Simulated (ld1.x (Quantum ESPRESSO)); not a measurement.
# An RRKJ potential for cerium, from input to tests

Do these settings give a usable potential? It is generated, then checked for transferability, scattering, ghosts and hardness.

Program: ld1.x (Quantum ESPRESSO) 7.5. Reference atom: PBEsol, scalar-relativistic, spherical and spin-unpolarised. All values are calculated.

### 1 The design

The settings as typed:

* element: cerium (Ce, Z = 58)
* type: norm-conserving RRKJ (Kleinman–Bylander form)
* frozen core: [Xe]
* valence charge: 4
* reference configuration: 4f1 5d1 6s1 6p0 (charge +1)
* partial waves: 6p (bound, empty): rc 3.95 bohr; 5d (bound): rc 3.04 bohr; 4f (bound): rc 1.90 bohr; 6s (bound): rc 3.70 bohr
* local potential: the s channel
* core correction: a·sin(br)/r model core, default radius (core density twice the valence density)

### 2 Generation

Input file Ce.in:

```
 &input
   title='Ce', zed=58., rel=1, dft='PBESOL', iswitch=3,
   config='[Xe] 4f1 5d1 6s1 6p0',
   nld=4, rlderiv=4.30, eminld=-3.0, emaxld=5.0, deld=0.02
 /
 &inputp
   pseudotype=2, tm=.false., lloc=0,
   nlcc=.true.,
   file_pseudopw='Ce.UPF', file_wfcaegen='ae.wfc', file_wfcncgen='nc.wfc', file_beta='beta', file_chi='chi'
 /
4
6P  2  1   0.00   0.00  3.95  3.95  0.0
5D  3  2   1.00   0.00  3.04  3.04  0.0
4F  4  3   1.00   0.00  1.90  1.90  0.0
6S  1  0   1.00   0.00  3.70  3.70  0.0
 &test
   configts(1)='4f1 5d1 6s1 6p0'
 /
```

Run with:

```console
$ ld1.x < Ce.in > Ce.out
```

The output, Ce.out (without the banner and most projector matrices):

```text
     Program LD1 v.7.5
     --------------------------- All-electron run ----------------------------

     Ce
     scalar relativistic calculation

     atomic number is 58.00
     dft =PBESOL   lsd =0 sic =0 latt =0  beta=0.20 tr2=1.0E-14
     Exchange-correlation= PBESOL
                           (   1   4  10   8   0   0   0)
     mesh =1255 r(mesh) = 100.94310 a.u. xmin = -7.00 dx = 0.01250
     1 Ry =  13.60569312 eV, c = 137.03599908

     n l     nl                  e(Ry)          e(Ha)          e(eV)
     1 0     1S 1( 2.00)     -2958.9712     -1479.4856    -40258.8541
     2 0     2S 1( 2.00)      -474.1642      -237.0821     -6451.3321
     2 1     2P 1( 6.00)      -424.7609      -212.3805     -5779.1665
     3 0     3S 1( 2.00)      -102.4310       -51.2155     -1393.6445
     3 1     3P 1( 6.00)       -86.7214       -43.3607     -1179.9045
     4 0     4S 1( 2.00)       -21.0602       -10.5301      -286.5381
     4 1     4P 1( 6.00)       -15.9311        -7.9655      -216.7536
     3 2     3D 1(10.00)       -64.3943       -32.1972      -876.1298
     5 0     5S 1( 2.00)        -3.4203        -1.7101       -46.5354
     5 1     5P 1( 6.00)        -2.1411        -1.0705       -29.1311
     4 2     4D 1(10.00)        -8.5506        -4.2753      -116.3369
     4 3     4F 1( 1.00)        -0.8338        -0.4169       -11.3440
     5 2     5D 1( 1.00)        -0.6310        -0.3155        -8.5846
     6 0     6S 1( 1.00)        -0.6260        -0.3130        -8.5170
     6 1     6P 1( 0.00)        -0.3998        -0.1999        -5.4397

     final scf error:  9.3E-15 reached in  26 iterations

     Etot =  -17713.750676 Ry,   -8856.875338 Ha, -241007.855756 eV

     Ekin =   18774.432761 Ry,    9387.216381 Ha,  255439.170706 eV
     Encl =  -42891.420209 Ry,  -21445.710105 Ha, -583567.500975 eV
     Eh   =    6814.585383 Ry,    3407.292692 Ha,   92717.157483 eV
     Exc  =    -411.348611 Ry,    -205.674306 Ha,   -5596.682970 eV

     normalization and overlap integrals

     s(1S/1S) =  1.000000  <r> =   0.0246  <r2> =    0.0008  r(max) =   0.0158
     s(2S/2S) =  1.000000  <r> =   0.1052  <r2> =    0.0131  r(max) =   0.0887
     s(2P/2P) =  1.000000  <r> =   0.0924  <r2> =    0.0104  r(max) =   0.0717
     s(3S/3S) =  1.000000  <r> =   0.2788  <r2> =    0.0888  r(max) =   0.2534
     s(3P/3P) =  1.000000  <r> =   0.2768  <r2> =    0.0888  r(max) =   0.2502
     s(4S/4S) =  1.000000  <r> =   0.6375  <r2> =    0.4584  r(max) =   0.5928
     s(4P/4P) =  1.000000  <r> =   0.6750  <r2> =    0.5179  r(max) =   0.6154
     s(3D/3D) =  1.000000  <r> =   0.2537  <r2> =    0.0758  r(max) =   0.2049
     s(5S/5S) =  1.000000  <r> =   1.5160  <r2> =    2.5813  r(max) =   1.3697
     s(5P/5P) =  1.000000  <r> =   1.7551  <r2> =    3.4877  r(max) =   1.5520
     s(4D/4D) =  1.000000  <r> =   0.7445  <r2> =    0.6428  r(max) =   0.6551
     s(4F/4F) =  1.000000  <r> =   1.0972  <r2> =    1.5887  r(max) =   0.7061
     s(5D/5D) =  1.000000  <r> =   2.7141  <r2> =    8.6573  r(max) =   2.1214
     s(6S/6S) =  1.000000  <r> =   3.9644  <r2> =   17.6070  r(max) =   3.5415
     s(6P/6P) =  1.000000  <r> =   4.9518  <r2> =   27.5229  r(max) =   4.3800

     ------------------------ End of All-electron run ------------------------

     --------------------- Generating NC pseudopotential ---------------------

      Generating local pot.: lloc=0, matching radius rcloc =   3.7000

      Computing core charge for nlcc:

       r > 2.66 : true rho core
       r < 2.66 : rho core = a sin(br)/r    a=   1.15  b=   1.03

      Integrated core pseudo-charge :   3.69

      Wfc   6P  rcut= 3.914  Estimated cut-off energy=       11.17 Ry
      This function has    0 nodes for 0 < r <    3.914

      Wfc   5D  rcut= 3.048  Estimated cut-off energy=       25.18 Ry
      This function has    0 nodes for 0 < r <    3.048

      Wfc   4F  rcut= 1.896  Estimated cut-off energy=       83.00 Ry
      This function has    0 nodes for 0 < r <    1.896

     ------------------- End of pseudopotential generation -------------------

     [... the all-electron block is printed once more ...]


     Computing logarithmic derivative in   4.29876
     Message from routine compute phi:
     negative determinant

      ld=  -0.220809 f2ae  0.106204 faenor  0.615182
     Computing logarithmic derivative in   4.29876
     Computing the partial wave expansion
       no projector for channel:   0
     R is outside the sphere for l=    1 j= 0.00
     R is outside the sphere for l=    2 j= 0.00
     R is outside the sphere for l=    3 j= 0.00

     ---------------------- Testing the pseudopotential ----------------------

     Ce
     scalar relativistic calculation

     atomic number is 58.00   valence charge is  4.00
     dft =PBESOL   lsd =0 sic =0 latt =0  beta=0.20 tr2=1.0E-14
     mesh =1255 r(mesh) = 100.94310 xmin = -7.00 dx = 0.01250

     n l     nl             e AE (Ry)        e PS (Ry)    De AE-PS (Ry)
     4 3     4F   1( 1.00)       -0.83377       -0.83377        0.00000
     3 2     5D   1( 1.00)       -0.63096       -0.63096        0.00000
     1 0     6S   1( 1.00)       -0.62599       -0.62599        0.00000
     2 1     6P   1( 0.00)       -0.39981       -0.39981        0.00000

     eps = 2.4E-16  iter =  3

     Etot =  -17713.750676 Ry,   -8856.875338 Ha, -241007.855756 eV
     Etotps =    -7.256914 Ry,      -3.628457 Ha,     -98.735345 eV

     Ekin =      15.371381 Ry,       7.685691 Ha,     209.138298 eV
     Encl =      -4.772894 Ry,      -2.386447 Ha,     -64.938528 eV
     Ehrt =       3.184993 Ry,       1.592497 Ha,      43.334042 eV
     Ecxc =      -4.140332 Ry,      -2.070166 Ha,     -56.332085 eV
     (Ecc =      -2.176669 Ry,      -1.088335 Ha,     -29.615095 eV)
     Epseu=     -16.900063 Ry,      -8.450032 Ha,    -229.937072 eV

     ---------------------- End of pseudopotential test ----------------------
```

It took 1.6 s on 1 thread, shared host. This counts the later configuration tests of the new file too.

Partial waves on a coarse radial grid (AE all-electron, PS pseudo):

| r (bohr) | 4f AE | 4f PS |
| --- | --- | --- |
| 0.198 | 0.2284 | 0.0094 |
| 0.395 | 0.6949 | 0.1225 |
| 0.593 | 0.9255 | 0.4438 |
| 0.790 | 0.9428 | 0.8640 |
| 0.988 | 0.8640 | 1.1178 |
| 1.185 | 0.7571 | 1.0583 |
| 1.383 | 0.6494 | 0.8086 |
| 1.580 | 0.5512 | 0.5868 |
| 1.778 | 0.4644 | 0.4655 |
| 1.975 | 0.3904 | 0.3904 |
| 2.173 | 0.3275 | 0.3275 |
| 2.370 | 0.2749 | 0.2749 |
| 2.568 | 0.2307 | 0.2307 |
| 2.765 | 0.1941 | 0.1941 |
| 2.963 | 0.1634 | 0.1634 |
| 3.160 | 0.1379 | 0.1379 |
| 3.358 | 0.1166 | 0.1166 |
| 3.555 | 0.0988 | 0.0988 |
| 3.753 | 0.0837 | 0.0837 |
| 3.950 | 0.0711 | 0.0711 |
| 4.148 | 0.0604 | 0.0604 |
| 4.345 | 0.0513 | 0.0513 |
| 4.542 | 0.0436 | 0.0436 |
| 4.740 | 0.0370 | 0.0370 |
| 4.938 | 0.0314 | 0.0314 |
| 5.135 | 0.0267 | 0.0267 |

[end of part 1 of 2]
